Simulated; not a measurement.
# C2F6 (hexafluoroethane): B3LYP/6-31G(d) (Cartesian functions)

What is the vertical singlet–triplet gap of C2F6 (hexafluoroethane) at B3LYP/6-31G* (Cartesian functions)? 

The calculation is run with an electronic-structure code.

48 further runs of the same task are left out: 10 that didn't finish, 38 set aside as unsound or not needed. Runs told in other sessions of the task aren't counted.

### 1 The molecule

The species is C2F6 (8 atoms), meant as a singlet with charge 0. SMILES: `FC(F)(F)C(F)(F)F`. The shape is that of a PBE0-D4/def2-TZVP optimisation.

Bond lengths: F1–C2 1.325 Å, C2–F3 1.325 Å, C2–F4 1.325 Å, C2–C5 1.549 Å, C5–F6 1.325 Å, C5–F7 1.325 Å, C5–F8 1.325 Å. Some angles: F1–C2–F3 109.1°, F1–C2–F4 109.1°, F1–C2–C5 109.8°, F3–C2–F4 109.1°, F3–C2–C5 109.8°, F4–C2–C5 109.8°, C2–C5–F6 109.8°, C2–C5–F7 109.8°, C2–C5–F8 109.8°, F6–C5–F7 109.1°.

### 2 The energy at B3LYP/6-31G(d) (Cartesian functions)

File input.yaml:

```yaml
crystal:
  periodic: [false, false, false]
  atoms:
    - {symbol: F, position_ang: [1.065570, -0.767260, 1.152000]}
    - {symbol: C, position_ang: [0.662650, -0.397300, -0.054910]}
    - {symbol: F, position_ang: [1.596070, 0.361280, -0.610920]}
    - {symbol: F, position_ang: [0.478560, -1.476610, -0.801220]}
    - {symbol: C, position_ang: [-0.662670, 0.397270, 0.054890]}
    - {symbol: F, position_ang: [-0.477000, 1.479670, 0.796360]}
    - {symbol: F, position_ang: [-1.068680, 0.762200, -1.152500]}
    - {symbol: F, position_ang: [-1.594500, -0.359250, 0.616310]}
basis:
  gaussian: {orbitals: "6-31G*"}
hamiltonian: {xc: {name: B3LYP}}
accuracy: high
output: {orbitals: {seedname: orbitals}}
```

On the command line:

```console
$ dft run input.yaml --threads 1 --pin off --max-ram 3480MiB --events-out events.jsonl --progress --plain --runs-dir runs
```

The log of the run:

```text
Warning: RAYON_NUM_THREADS=1 ignored (pool sized by the plan → 1); use --threads N
Functional definition: B3LYP
  name "B3LYP"
  parameter a0 = 0.2
  parameter ax = 0.72
  parameter ac = 0.81
  exchange = (1 - a0 - ax)*slater_x + ax*b88_x + a0*exact_x
  correlation = (1 - ac)*vwn_rpa_c + ac*lyp_c
2627 factors; integrals over basis functions are off by at most 3.1e-9 eV
mean field evaluation 1: about -18370.6181 eV, gradient 5.3e1 eV
mean field evaluation 2: about -18365.1196 eV, gradient 8.2e1 eV
mean field evaluation 4: about -18374.5182 eV, gradient 7.9e-1 eV
mean field evaluation 8: about -18374.5943 eV, gradient 1.6e-2 eV
mean field evaluation 16: about -18374.5943 eV, gradient 8.6e-7 eV
mean field -18374.59430891 eV, -675.2538861049 hartree, gradient 1.8e-8 eV, S^2 0.000000; 0 other end points of the search recorded, 0 dependent functions left out
reference -18374.59433139 eV, -675.2538869313 hartree; 33, 33 occupied and 87, 87 virtual orbitals, 2627 factors
Total energy: -18374.59433139 eV, -675.2538869313 hartree
```

Wall time 16 s (1 thread of Arm Neoverse V1, shared host); peak memory 0.51 GiB.

### 3 The triplet, same level

File in.yaml:

```yaml
crystal:
  periodic: [false, false, false]
  atoms:
    - {symbol: F, position_ang: [1.065570, -0.767260, 1.152000]}
    - {symbol: C, position_ang: [0.662650, -0.397300, -0.054910]}
    - {symbol: F, position_ang: [1.596070, 0.361280, -0.610920]}
    - {symbol: F, position_ang: [0.478560, -1.476610, -0.801220]}
    - {symbol: C, position_ang: [-0.662670, 0.397270, 0.054890]}
    - {symbol: F, position_ang: [-0.477000, 1.479670, 0.796360]}
    - {symbol: F, position_ang: [-1.068680, 0.762200, -1.152500]}
    - {symbol: F, position_ang: [-1.594500, -0.359250, 0.616310]}
basis:
  gaussian: {orbitals: "6-31G*"}
hamiltonian: {xc: {name: B3LYP}}
accuracy: high
output: {orbitals: {seedname: orbitals}}
magnetization: {spin_polarized: true, initial_magnetization: 2}
```

On the command line:

```console
$ dft run in.yaml --threads 1 --pin off --max-ram 3480MiB --events-out events.jsonl --progress --plain --runs-dir runs
```

The log of the run (excerpt; [...] marks lines left out):

```text
Warning: RAYON_NUM_THREADS=1 ignored (pool sized by the plan → 1); use --threads N
[... 2 set-up lines as earlier in the session ...]
[...]
2627 factors; integrals over basis functions are off by at most 3.0e-9 eV
[...]
mean field -18363.77573342 eV, -674.8563107889 hartree, gradient 3.6e-8 eV, S^2 2.002812; 4 other end points of the search recorded, 0 dependent functions left out
reference -18363.77575712 eV, -674.8563116599 hartree; 34, 32 occupied and 86, 88 virtual orbitals, 2627 factors
Total energy: -18363.77575712 eV, -674.8563116599 hartree
```

Run time: 4.3 min. Hardware: 1 thread of Arm Neoverse V1, shared host; peak memory 0.78 GiB.

### 4 Results

At B3LYP/6-31G* (Cartesian functions):

| quantity | value |
| --- | --- |
| singlet: total energy | -675.25389 Eh |
| singlet: HOMO energy | -10.44 eV |
| singlet: LUMO energy | 2.71 eV |
| singlet: HOMO–LUMO gap | 13.15 eV |
| triplet: total energy | -674.85631 Eh |
| triplet: HOMO energy (highest over α and β) | 0.32 eV |
| triplet: ⟨S²⟩ | 2.003 |
| vertical energy of the triplet above the singlet | 10.819 eV |

**Reading.** At this shape the triplet lies 10.82 eV (1044 kJ/mol) above the singlet.
